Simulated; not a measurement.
# AlClH₄Si with the probe Ag+: a probe moved round a molecule, part 2 of 2

Aim: map the energy of AlClH₄Si (SMILES [AlH2][SiH2]Cl) with the probe Ag+ over two coordinates, and find its wells, ridges and stiffness.

RKS B3LYP-D4/def2-SVP. The steps go on from the part before.

## Step 4: Setting up the map


- x of the probe's Ag atom: 11 values from −5.35 to 5.35 Å
- z of the probe's Ag atom: 9 values from −4.28 to 4.28 Å

Nothing else is relaxed (molecule and probe rigid). Energies count from molecule and probe far apart, each relaxed in its own basis (no counterpoise correction). Points are written as (first, second).

The probe Ag+ moves over a plane: the plane through the molecule's long axis and the normal of its main plane. The molecule is turned into the frame of its main axes, as the inputs below show.

Of the runs on the grid, 2 are shown in the steps below; the others differ only in the two coordinates.

## Step 5: Point (−2.14 Å, 3.21 Å)

input.yaml reads:

```yaml
crystal:
  periodic: [false, false, false]
  atoms:
    - { symbol: Al, position_ang: [-1.43445, 0.208079, 0.0] }
    - { symbol: Si, position_ang: [0.51647, -1.21914, 0.0] }
    - { symbol: Cl, position_ang: [0.917981, 1.011061, 0.0] }
    - { symbol: H, position_ang: [-2.063562, 0.558878, 1.404978] }
    - { symbol: H, position_ang: [-2.064102, 0.559196, -1.404641] }
    - { symbol: H, position_ang: [1.263958, -1.698254, -1.200671] }
    - { symbol: H, position_ang: [1.263387, -1.698193, 1.20097] }
    - { symbol: Ag, position_ang: [-2.14, 0.0, 3.21] }
total_charge: 1
basis:
  gaussian: { orbitals: def2-SVP }
hamiltonian:
  xc: { name: B3LYP }
  dispersion: d4
output:
  forces: true
```

Run with:

```console
dft run input.yaml --threads 1 --pin off --max-ram 2560MiB --backend cpu --events-out ev --progress --plain --runs-dir out
```

The log of the run (excerpt; [...] marks lines left out):

```text
Warning: RAYON_NUM_THREADS=1 ignored (pool sized by the plan → 1); use --threads N
[...]
Functional definition: B3LYP
[...]
1018 factors; integrals over basis functions are off by at most 8.9e-4 eV
[...]
mean field -31049.37481649 eV, -1141.0434784839 hartree, gradient 5.7e-5 eV, S^2 0.000000; 0 other end points of the search recorded, 0 dependent functions left out
[...]
reference -31049.37512970 eV, -1141.0434899940 hartree; 33, 33 occupied and 72, 72 virtual orbitals, 1018 factors
Total energy: -31049.72317621 eV, -1141.0562804673 hartree
Atom 0 at    -1.434450     0.208079     0.000000 Å, force     1.196181    -0.467081    -1.523284 eV/Å
Atom 1 at     0.516470    -1.219140     0.000000 Å, force     0.284994    -0.053187     0.083181 eV/Å
Atom 2 at     0.917981     1.011061     0.000000 Å, force    -0.436527    -0.012714     0.141364 eV/Å
Atom 3 at    -2.063562     0.558878     1.404978 Å, force    -0.486665     0.142923     1.400404 eV/Å
Atom 4 at    -2.064102     0.559196    -1.404641 Å, force    -0.232167     0.145579     0.385146 eV/Å
Atom 5 at     1.263958    -1.698254    -1.200671 Å, force    -0.242625     0.024668     0.018378 eV/Å
Atom 6 at     1.263387    -1.698193     1.200970 Å, force    -0.129801     0.027774     0.044092 eV/Å
Atom 7 at    -2.140000     0.000000     3.210000 Å, force     0.046609     0.192038    -0.549281 eV/Å
Dipole moment:    -0.608635    -0.359008     0.709209 e Å
```

It took 3.6 s on 1 thread of INTEL XEON PLATINUM 8581C at 2.30GHz (Emerald Rapids), shared host; peak memory 0.24 GiB.

On the map this point reads −1.54 eV.

## Step 6: Grid point (−4.28 Å, 3.21 Å)

Edit input.yaml of step 5 so:

```diff
@@ -10,3 +10,3 @@
     - { symbol: H, position_ang: [1.263387, -1.698193, 1.20097] }
-    - { symbol: Ag, position_ang: [-2.14, 0.0, 3.21] }
+    - { symbol: Ag, position_ang: [-4.28, 0.0, 3.21] }
 total_charge: 1
```

Run with:

```console
dft run input.yaml --threads 1 --pin off --max-ram 2560MiB --backend cpu --events-out ev --progress --plain --runs-dir out
```

The log of the run (excerpt; [...] marks lines left out):

```text
Warning: RAYON_NUM_THREADS=1 ignored (pool sized by the plan → 1); use --threads N
[...]
Functional definition: B3LYP
[...]
1018 factors; integrals over basis functions are off by at most 8.9e-4 eV
[...]
mean field -31048.54944209 eV, -1141.0131465341 hartree, gradient 2.1e-5 eV, S^2 0.000000; 1 other end points of the search recorded, 0 dependent functions left out
[...]
reference -31048.54976465 eV, -1141.0131583879 hartree; 33, 33 occupied and 72, 72 virtual orbitals, 1018 factors
Total energy: -31048.84554624 eV, -1141.0240281609 hartree
Atom 0 at    -1.434450     0.208079     0.000000 Å, force     0.757079    -0.099754    -0.958440 eV/Å
Atom 1 at     0.516470    -1.219140     0.000000 Å, force     0.398731     0.009442     0.139895 eV/Å
Atom 2 at     0.917981     1.011061     0.000000 Å, force    -0.346436    -0.083277     0.044371 eV/Å
Atom 3 at    -2.063562     0.558878     1.404978 Å, force    -0.772924    -0.101349     0.901048 eV/Å
Atom 4 at    -2.064102     0.559196    -1.404641 Å, force    -0.153727     0.079649     0.238710 eV/Å
Atom 5 at     1.263958    -1.698254    -1.200671 Å, force    -0.219830     0.012315    -0.009707 eV/Å
Atom 6 at     1.263387    -1.698193     1.200970 Å, force    -0.144163     0.013109     0.021479 eV/Å
Atom 7 at    -4.280000     0.000000     3.210000 Å, force     0.481271     0.169865    -0.377356 eV/Å
Dipole moment:    -1.348773    -0.402850     0.978971 e Å
```

Run time: 4.6 s. Hardware: 1 thread of INTEL XEON PLATINUM 8581C at 2.30GHz (Emerald Rapids), shared host; peak memory 0.23 GiB.

On the map this point reads −0.66 eV.

## Step 7: All points together

77 points were computed, and 22 have no value (skipped by design, atoms too close, or no result). Energies in eV, from molecule and probe far apart, each relaxed in its own basis (no counterpoise correction):

```
z of the probe's Ag atom (Å) ↓, x of the probe's Ag atom (Å) →  −5.35  −4.28  −3.21  −2.14  −1.07   0.00   1.07   2.14   3.21   4.28   5.35
                                                          4.28  −0.25  −0.35  −0.54  −0.66  −0.58  −0.42  −0.36  −0.31  −0.25  −0.19  −0.18
                                                          3.21  −0.32  −0.66  −1.26  −1.54  −1.42  −1.02  −0.87  −0.73  −0.46  −0.26  −0.19
                                                          2.14  −0.40  −1.04  −1.09      –      –  −0.91  −0.70  −1.21  −0.86  −0.39  −0.21
                                                          1.07  −0.42  −1.06      –      –      –      –      –      –  −1.10  −0.53  −0.24
                                                          0.00  −0.40  −0.91      –      –      –      –      –      –  −1.02  −0.59  −0.25
                                                         −1.07  −0.42  −1.06      –      –      –      –      –      –  −1.10  −0.53  −0.24
                                                         −2.14  −0.40  −1.04  −1.09      –      –  −0.91  −0.70  −1.21  −0.86  −0.39  −0.21
                                                         −3.21  −0.32  −0.66  −1.26  −1.54  −1.42  −1.02  −0.87  −0.73  −0.46  −0.26  −0.19
                                                         −4.28  −0.25  −0.35  −0.53  −0.65  −0.57  −0.42  −0.36  −0.31  −0.25  −0.19  −0.18
```

The charge on the probe (e) at each point:

| z of the probe's Ag atom (Å) ↓, x of the probe's Ag atom (Å) → | −5.35 | −4.28 | −3.21 | −2.14 | −1.07 | 0.00 | 1.07 | 2.14 | 3.21 | 4.28 | 5.35 |
| --- | --- | --- | --- | --- | --- | --- | --- | --- | --- | --- | --- |
| 4.28 | 0.81 | 0.82 | 0.83 | 0.83 | 0.86 | 0.87 | 0.85 | 0.83 | 0.82 | 0.82 | 0.81 |
| 3.21 | 0.82 | 0.81 | 0.74 | 0.68 | 0.70 | 0.77 | 0.79 | 0.80 | 0.82 | 0.82 | 0.82 |
| 2.14 | 0.81 | 0.75 | 0.65 | – | – | 0.46 | 0.53 | 0.63 | 0.78 | 0.83 | 0.82 |
| 1.07 | 0.81 | 0.70 | – | – | – | – | – | – | 0.69 | 0.82 | 0.83 |
| 0.00 | 0.81 | 0.69 | – | – | – | – | – | – | 0.66 | 0.82 | 0.83 |
| −1.07 | 0.81 | 0.70 | – | – | – | – | – | – | 0.69 | 0.82 | 0.83 |
| −2.14 | 0.81 | 0.75 | 0.65 | – | – | 0.46 | 0.53 | 0.63 | 0.78 | 0.83 | 0.82 |
| −3.21 | 0.82 | 0.81 | 0.74 | 0.68 | 0.70 | 0.77 | 0.79 | 0.80 | 0.82 | 0.82 | 0.82 |
| −4.28 | 0.81 | 0.82 | 0.83 | 0.83 | 0.86 | 0.87 | 0.85 | 0.83 | 0.82 | 0.82 | 0.81 |

The largest force on an atom (eV/Å) at each point:

| z of the probe's Ag atom (Å) ↓, x of the probe's Ag atom (Å) → | −5.35 | −4.28 | −3.21 | −2.14 | −1.07 | 0.00 | 1.07 | 2.14 | 3.21 | 4.28 | 5.35 |
| --- | --- | --- | --- | --- | --- | --- | --- | --- | --- | --- | --- |
| 4.28 | 0.69 | 0.67 | 0.99 | 1.15 | 0.95 | 0.60 | 0.55 | 0.64 | 0.69 | 0.72 | 0.72 |
| 3.21 | 0.64 | 1.23 | 1.80 | 1.99 | 1.63 | 0.84 | 0.90 | 0.78 | 0.75 | 0.75 | 0.74 |
| 2.14 | 0.86 | 1.78 | 3.76 | – | – | 2.39 | 2.70 | 1.60 | 0.94 | 0.78 | 0.76 |
| 1.07 | 0.90 | 2.13 | – | – | – | – | – | – | 1.22 | 0.84 | 0.77 |
| 0.00 | 0.80 | 1.92 | – | – | – | – | – | – | 1.37 | 0.87 | 0.78 |
| −1.07 | 0.90 | 2.13 | – | – | – | – | – | – | 1.22 | 0.84 | 0.77 |
| −2.14 | 0.86 | 1.79 | 3.76 | – | – | 2.39 | 2.70 | 1.60 | 0.94 | 0.78 | 0.76 |
| −3.21 | 0.64 | 1.23 | 1.80 | 1.99 | 1.62 | 0.84 | 0.90 | 0.78 | 0.74 | 0.75 | 0.74 |
| −4.28 | 0.69 | 0.67 | 0.99 | 1.15 | 0.95 | 0.60 | 0.55 | 0.64 | 0.69 | 0.72 | 0.72 |

## Step 8: Summary of results

This closing draws on all 2 parts.

```
                                            quantity                                                                             value
                                        lowest point                               (−2.14 Å, 3.21 Å) [nearest 1 H at 1.89 Å], −1.54 eV
highest computed point (blank points may lie higher)                                       (5.35 Å, −4.28 Å), 1.36 eV above the lowest
                             charge on the probe (e)  0.46 at (0.00 Å, −2.14 Å) to 0.87 at (0.00 Å, −4.28 Å); 0.68 at the lowest point
                     largest force on an atom (eV/Å)  0.55 at (1.07 Å, 4.28 Å) to 3.76 at (−3.21 Å, −2.14 Å); 1.99 at the lowest point
                             time for the whole task                                                  6.4 min on 1 thread, shared host
```

**Reading.** The lowest computed point is at (−2.14 Å, 3.21 Å) [nearest 1 H at 1.89 Å], −1.54 eV from molecule and probe far apart, each relaxed in its own basis (no counterpoise correction). The grid is coarse, so the lowest point of the scanned range may lie between grid points; coordinates that were held can hide deeper minima. The highest computed point, (5.35 Å, −4.28 Å), lies 1.36 eV above the lowest. Between some neighbouring points the energy changes steeply, from close contacts of the rigid frames or a change of state; the map doesn't tell which. No counterpoise correction was made, so wells between separate parts tend to come out somewhat too deep.
